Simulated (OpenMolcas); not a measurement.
# Pd³⁺ in CaF2: CASSCF and CASPT2 levels and susceptibility, part 2 of 2

Aim: the ligand-field states of Pd³⁺ in this surrounding, its lowest levels with spin-orbit coupling and its magnetic susceptibility.

OpenMolcas 26.06; ANO-RCC-VTZP, DKH2, active space 7 electrons in 5 orbitals (4d), orbitals: per spin and parity. Surroundings: its 8 nearest fluoride ions at 2.366 Å, on the cation site of CaF2 (a = 5.46294 Å). The rest of the host is ab initio model potentials to 7.6 Å and point charges beyond; the distance is set by hand, nothing relaxes, and no local charge compensation is placed. Ligand basis ANO-RCC-VDZP. Earlier steps stand in the parts before.

## Step 6: CASPT2: IPEA 0.25, imaginary shift 0.1 (closed shells correlated: 4s 4p of the metal, with ligand shells; the Frozen line counts the rest)

Input file a.inp:

```
>>> COPY JOB001 $Project.JobIph
&CASPT2
Multistate=10 1 2 3 4 5 6 7 8 9 10
NoMult
Frozen=12 10
IPEA=0.25
Imaginary=0.1
MaxIter=60
WThr=0.0 0.3 0.05
PrWF=0.5
NoMix
>>> COPY JOB002 $Project.JobIph
&CASPT2
Multistate=40 1 2 3 4 5 6 7 8 9 10 11 12 13 14 15 16 17 18 19 20 21 22
23 24 25 26 27 28 29 30 31 32 33 34 35 36 37 38 39 40
NoMult
Frozen=12 10
IPEA=0.25
Imaginary=0.1
MaxIter=60
WThr=0.0 0.3 0.05
PrWF=0.5
NoMix
```

The run is started by

```console
OMP_NUM_THREADS=1 MOLCAS_MEM=2457 MOLCAS_PROJECT=a pymolcas a.inp > a.log
```

Log, shortened:

```text
[...]
      Active orbitals                            5   0
[...]
      E2 (Variational):          -2.1872327944
      Total energy:           -5842.1528686006
[...]
::    CASPT2 Root  1     Total energy:  -5842.15286860
::    CASPT2 Root  2     Total energy:  -5842.10657003
[...]
::    CASPT2 Root 27     Total energy:  -5842.02501678
::    CASPT2 Root 28     Total energy:  -5841.96450828
::    CASPT2 Root 29     Total energy:  -5841.96435131
::    CASPT2 Root 30     Total energy:  -5842.03450647
```

This run took 7.7 min in all on 1 thread of Arm Neoverse V2, shared host.

SS-CASPT2: lowest energy less the reference's lowest, -2.1872 hartree; reference weights 0.601 to 0.671.

Spin-free states, with their symmetry labels:

| state | degeneracy | E (cm-1) |
| --- | --- | --- |
| 4A2 | 1 | 0 |
| 2E | 2 | 4606 |
| 2T1 | 3 | 6705 |
| 2T2 | 3 | 8928 |
| 4T2 | 3 | 10478 |
| 2A1 | 1 | 14815 |
| 2T2 | 3 | 15950 |
| 2T1 | 3 | 16177 |
| 4T1 | 3 | 18749 |
| 2E | 2 | 19566 |
| 2T1 | 3 | 23655 |
| 4T1 | 3 | 25496 |
| 2T2 | 3 | 26657 |
| 2A2 | 1 | 28060 |
| 2T2 | 3 | 32465 |
| 2T1 | 3 | 32497 |
| 2T1 | 3 | 37587 |
| 2E | 2 | 41358 |
| 2E | 2 | 43488 |
| 2T2 | 3 | 52916 |

With spin-orbit coupling:

| E (cm-1) | Degeneracy | Label | 2S+1 | g |
| --- | --- | --- | --- | --- |
| 0 | 4 | Γ8 | 4 |  |
| 4280 | 4 | Γ8 | 2 |  |
| 6200 | 2 | Γ6 | 2 | 1.16 1.16 1.16 |
| 7080 | 4 | Γ8 | 2 |  |
| 9130 | 2 | Γ7 | 2 | 0.85 0.85 0.85 |
| 10050 | 4 | Γ8 | 2 |  |
| 11040 | 4 | Γ8 | 4 |  |
| 11070 | 2 | Γ6 | 4 | 1.65 1.65 1.65 |
| 11370 | 4 | Γ8 | 4 |  |
| 11650 | 2 | Γ7 | 4 | 3.36 3.36 3.36 |
| 14960 | 2 | Γ6 | 2 | 1.39 1.39 1.39 |
| 16170 | 4 | Γ8 | 2 |  |
| 16790 | 2 | Γ7 | 2 | 0.94 0.94 0.94 |
| 17140 | 4 | Γ8 | 2 |  |
| 17820 | 2 | Γ6 | 2 |  |
| 19050 | 2 | Γ6 | 4 | 3.18 3.18 3.18 |
| 19070 | 4 | Γ8 | 4 |  |
| 19540 | 4 | Γ8 | 4 |  |
| 20590 | 2 | Γ7 | 4 | 1.54 1.54 1.54 |
| 21790 | 4 | Γ8 | 4 |  |
| 23300 | 4 | Γ8 | 2 |  |
| 24250 | 2 | Γ6 | 2 | 0.12 0.12 0.12 |
| 25560 | 2 | Γ7 | 4 | 2.33 2.33 2.33 |
| 25640 | 4 | Γ8 | 4 |  |

Powder χT (cm³ K/mol): 2.38 at 2 K, 2.38 at 5 K, 2.38 at 10 K, 2.38 at 20 K, 2.39 at 50 K, 2.40 at 100 K, 2.40 at 150 K, 2.41 at 200 K, 2.42 at 250 K, 2.43 at 300 K.

## Step 7: CASPT2: IPEA 0, imaginary shift 0.1 (closed shells correlated: 4s 4p of the metal, with ligand shells; the Frozen line counts the rest)

a.inp, as its differences from that of step 6:

```diff
@@ -5,3 +5,3 @@
 Frozen=12 10
-IPEA=0.25
+IPEA=0.0
 Imaginary=0.1
@@ -17,3 +17,3 @@
 Frozen=12 10
-IPEA=0.25
+IPEA=0.0
 Imaginary=0.1
```

Log:

```text
Orbital specifications:
      -----------------------

      Symmetry species                           1   2
                                                ag  au
      Frozen orbitals                           12  10
      Inactive orbitals                         17  19
      Active orbitals                            5   0
      Secondary orbitals                        58  59
      Deleted orbitals                           0   0
      Number of basis functions                 92  88
Type of calculation                        SS-CASPT2
      Fock operator                              state-specific
      IPEA shift                                 0.00
      Real shift                                 0.00
      Imaginary shift                            0.10
      The input orbitals will be transformed to quasi-canonical
Reference energy:       -5839.9656358061
      E2 (Non-variational):      -2.2060439468
      Shift correction:          -0.0023126615
      E2 (Variational):          -2.2083566082
      Total energy:           -5842.1739924143
      Residual norm:              0.0000008295
      Reference weight:           0.65132
      Contributions to the CASPT2 correlation energy
      Active & Virtual Only:         -0.1485512756
      One Inactive Excited:          -0.3233840593
      Two Inactive Excited:          -1.7341086118
Reference energy:       -5839.9319917587
      E2 (Non-variational):      -2.1956450278
      Shift correction:          -0.0065731410
      E2 (Variational):          -2.2022181688
      Total energy:           -5842.1342099275
      Residual norm:              0.0000002806
      Reference weight:           0.63748
      Contributions to the CASPT2 correlation energy
      Active & Virtual Only:         -0.1473836577
      One Inactive Excited:          -0.3272385837
      Two Inactive Excited:          -1.7210227864
::    CASPT2 Root  1     Total energy:  -5842.17399241
::    CASPT2 Root  2     Total energy:  -5842.13420993
::    CASPT2 Root  3     Total energy:  -5842.13196219
::    CASPT2 Root  4     Total energy:  -5842.13267867
::    CASPT2 Root  5     Total energy:  -5842.08718161
::    CASPT2 Root  6     Total energy:  -5842.09404627
::    CASPT2 Root  7     Total energy:  -5842.08710226
::    CASPT2 Root  8     Total energy:  -5842.05785893
::    CASPT2 Root  9     Total energy:  -5842.06497486
::    CASPT2 Root 10     Total energy:  -5842.05771434
Orbital specifications:
      -----------------------

      Symmetry species                           1   2
                                                ag  au
      Frozen orbitals                           12  10
      Inactive orbitals                         17  19
      Active orbitals                            5   0
      Secondary orbitals                        58  59
      Deleted orbitals                           0   0
      Number of basis functions                 92  88
Type of calculation                        SS-CASPT2
      Fock operator                              state-specific
      IPEA shift                                 0.00
      Real shift                                 0.00
      Imaginary shift                            0.10
      The input orbitals will be transformed to quasi-canonical
Reference energy:       -5839.8920048502
      E2 (Non-variational):      -2.2518772357
      Shift correction:          -0.0037105637
      E2 (Variational):          -2.2555877994
      Total energy:           -5842.1475926496
      Residual norm:              0.0000007928
      Reference weight:           0.62797
      Contributions to the CASPT2 correlation energy
      Active & Virtual Only:         -0.1469291668
      One Inactive Excited:          -0.3523334046
      Two Inactive Excited:          -1.7526146642
Reference energy:       -5839.8920048501
      E2 (Non-variational):      -2.2521883455
      Shift correction:          -0.0037804112
      E2 (Variational):          -2.2559687566
      Total energy:           -5842.1479736067
      Residual norm:              0.0000007939
      Reference weight:           0.62748
      Contributions to the CASPT2 correlation energy
      Active & Virtual Only:         -0.1470030011
      One Inactive Excited:          -0.3524376560
      Two Inactive Excited:          -1.7527476884
::    CASPT2 Root  1     Total energy:  -5842.14759265
::    CASPT2 Root  2     Total energy:  -5842.14797361
::    CASPT2 Root  3     Total energy:  -5842.14751696
::    CASPT2 Root  4     Total energy:  -5842.16231075
::    CASPT2 Root  5     Total energy:  -5842.16231052
::    CASPT2 Root  6     Total energy:  -5842.12668919
::    CASPT2 Root  7     Total energy:  -5842.14906558
::    CASPT2 Root  8     Total energy:  -5842.15447769
::    CASPT2 Root  9     Total energy:  -5842.14868773
::    CASPT2 Root 10     Total energy:  -5842.11491030
::    CASPT2 Root 11     Total energy:  -5842.11498395
::    CASPT2 Root 12     Total energy:  -5842.12859402
::    CASPT2 Root 13     Total energy:  -5842.11431229
::    CASPT2 Root 14     Total energy:  -5842.12661084
::    CASPT2 Root 15     Total energy:  -5842.13015354
::    CASPT2 Root 16     Total energy:  -5842.09421077
::    CASPT2 Root 17     Total energy:  -5842.09169789
::    CASPT2 Root 18     Total energy:  -5842.08590590
::    CASPT2 Root 19     Total energy:  -5842.08449859
::    CASPT2 Root 20     Total energy:  -5842.08417208
::    CASPT2 Root 21     Total energy:  -5842.03709621
::    CASPT2 Root 22     Total energy:  -5842.03206284
::    CASPT2 Root 23     Total energy:  -5842.03208280
::    CASPT2 Root 24     Total energy:  -5842.02365892
::    CASPT2 Root 25     Total energy:  -5842.04337512
::    CASPT2 Root 26     Total energy:  -5842.04246248
::    CASPT2 Root 27     Total energy:  -5842.06203210
::    CASPT2 Root 28     Total energy:  -5841.98588183
::    CASPT2 Root 29     Total energy:  -5841.98594599
::    CASPT2 Root 30     Total energy:  -5842.09328544
```

Time for this run: 9.2 min (1 thread of Arm Neoverse V2, shared host).

SS-CASPT2: lowest energy less the reference's lowest, -2.2084 hartree; reference weights 0.530 to 0.656, a spread that points to intruder states, a small active space or orbitals unfit for some roots.

States without spin-orbit coupling:

| state | degeneracy | E (cm-1) |
| --- | --- | --- |
| 4A2 | 1 | 0 |
| 2E | 2 | 2564 |
| 2T2 | 3 | 5103 |
| 2T1 | 3 | 5772 |
| 4T2 | 3 | 9008 |
| 2A1 | 1 | 10382 |
| 2T1 | 3 | 11040 |
| 2T2 | 3 | 11961 |
| 2E | 2 | 17786 |
| 4T1 | 3 | 18556 |
| 2T2 | 3 | 18784 |
| 2T1 | 3 | 19563 |
| 2A2 | 1 | 24572 |
| 4T1 | 3 | 24978 |
| 2T2 | 3 | 30176 |
| 2T1 | 3 | 30780 |
| 2T1 | 3 | 33883 |
| 2E | 2 | 38453 |
| 2E | 2 | 41278 |
| 2T2 | 3 | 51453 |

With spin-orbit coupling:

| E (cm-1) | Degeneracy | Label | 2S+1 | g |
| --- | --- | --- | --- | --- |
| 0 | 4 | Γ8 | 4 |  |
| 2590 | 4 | Γ8 | 2 |  |
| 5350 | 2 | Γ6 | 2 | 1.56 1.56 1.56 |
| 5680 | 4 | Γ8 | 2 |  |
| 5700 | 2 | Γ7 | 2 | 0.83 0.83 0.83 |
| 7570 | 4 | Γ8 | 2 |  |
| 9820 | 4 | Γ8 | 4 |  |
| 9850 | 2 | Γ6 | 4 | 1.56 1.56 1.56 |
| 10120 | 4 | Γ8 | 4 |  |
| 10420 | 2 | Γ7 | 4 | 3.18 3.18 3.18 |
| 11580 | 2 | Γ6 | 2 | 0.23 0.23 0.23 |
| 11640 | 4 | Γ8 | 2 |  |
| 13170 | 2 | Γ7 | 2 | 0.82 0.82 0.82 |
| 13310 | 2 | Γ6 | 2 | 0.25 0.25 0.25 |
| 13680 | 4 | Γ8 | 2 |  |
| 18160 | 4 | Γ8 | 2 |  |
| 18550 | 2 | Γ6 | 4 | 3.66 3.66 3.66 |
| 19160 | 4 | Γ8 | 2 |  |
| 19480 | 4 | Γ8 | 4 |  |
| 20260 | 2 | Γ7 | 4 | 1.10 1.10 1.10 |
| 20460 | 4 | Γ8 | 2 |  |
| 20730 | 2 | Γ6 | 2 | 0.09 0.09 0.09 |
| 21250 | 2 | Γ7 | 2 | 0.82 0.82 0.82 |
| 21460 | 4 | Γ8 | 4 |  |

Powder χT (cm³ K/mol): 2.25 at 2 K, 2.25 at 5 K, 2.25 at 10 K, 2.26 at 20 K, 2.26 at 50 K, 2.28 at 100 K, 2.29 at 150 K, 2.30 at 200 K, 2.32 at 250 K, 2.33 at 300 K.

## Step 8: The methods side by side

A. CASSCF
B. SS-CASPT2, IPEA 0.25, imaginary shift 0.1 (closed shells correlated: 4s 4p of the metal, with ligand shells; the Frozen line counts the rest)
C. SS-CASPT2, IPEA 0, imaginary shift 0.1 (closed shells correlated: 4s 4p of the metal, with ligand shells; the Frozen line counts the rest)

| method | ground state | first state of that spin (cm-1) | first gap with spin-orbit (cm-1) | χT at 300 K |
| --- | --- | --- | --- | --- |
| A | 4A2 | 4T2 7384 | 6615.8 | 2.76 |
| B | 4A2 | 4T2 10480 | 4275.2 | 2.43 |
| C | 4A2 | 4T2 9008 | 2589.3 | 2.33 |

## Step 9: What came out

What follows sums up all 2 parts.

| quantity | value |
| --- | --- |
| method | SS-CASPT2, IPEA 0.25, imaginary shift 0.1 (closed shells correlated: 4s 4p of the metal, with ligand shells; the Frozen line counts the rest) |
| spin-free ground state | 4A2, 1-fold in its orbital part |
| first state of the same spin within the active space | 4T2 at 10500 cm⁻¹ |
| lowest level | 4-fold Γ8 |
| next level | 4275.2 cm⁻¹ |
| χT at 300 K | 2.43 cm³ K/mol |
| effective moment at 300 K | 4.41 μB |

Cost by method:

| method | time of its own steps | time with the reference |
| --- | --- | --- |
| A. CASSCF | 47 s | 47 s |
| B. SS-CASPT2, IPEA 0.25, imaginary shift 0.1, +4s 4p | 7.7 min | 8.5 min |
| C. SS-CASPT2, IPEA 0, imaginary shift 0.1, +4s 4p | 9.2 min | 9.9 min |

Times are of one thread on a shared host.

What this shows: The spin-free ground state (4A2) is 1-fold and keeps the highest spin of the shell. χT at 300 K is 2.43, against 1.88 cm³ K/mol for the spin alone, so orbital moment adds to it. CASPT2 does not keep the components of a term degenerate, and the means are used. With metal d orbitals alone active, the gaps between spin states are rough; where two lie within a few thousand cm-1, their order is open.
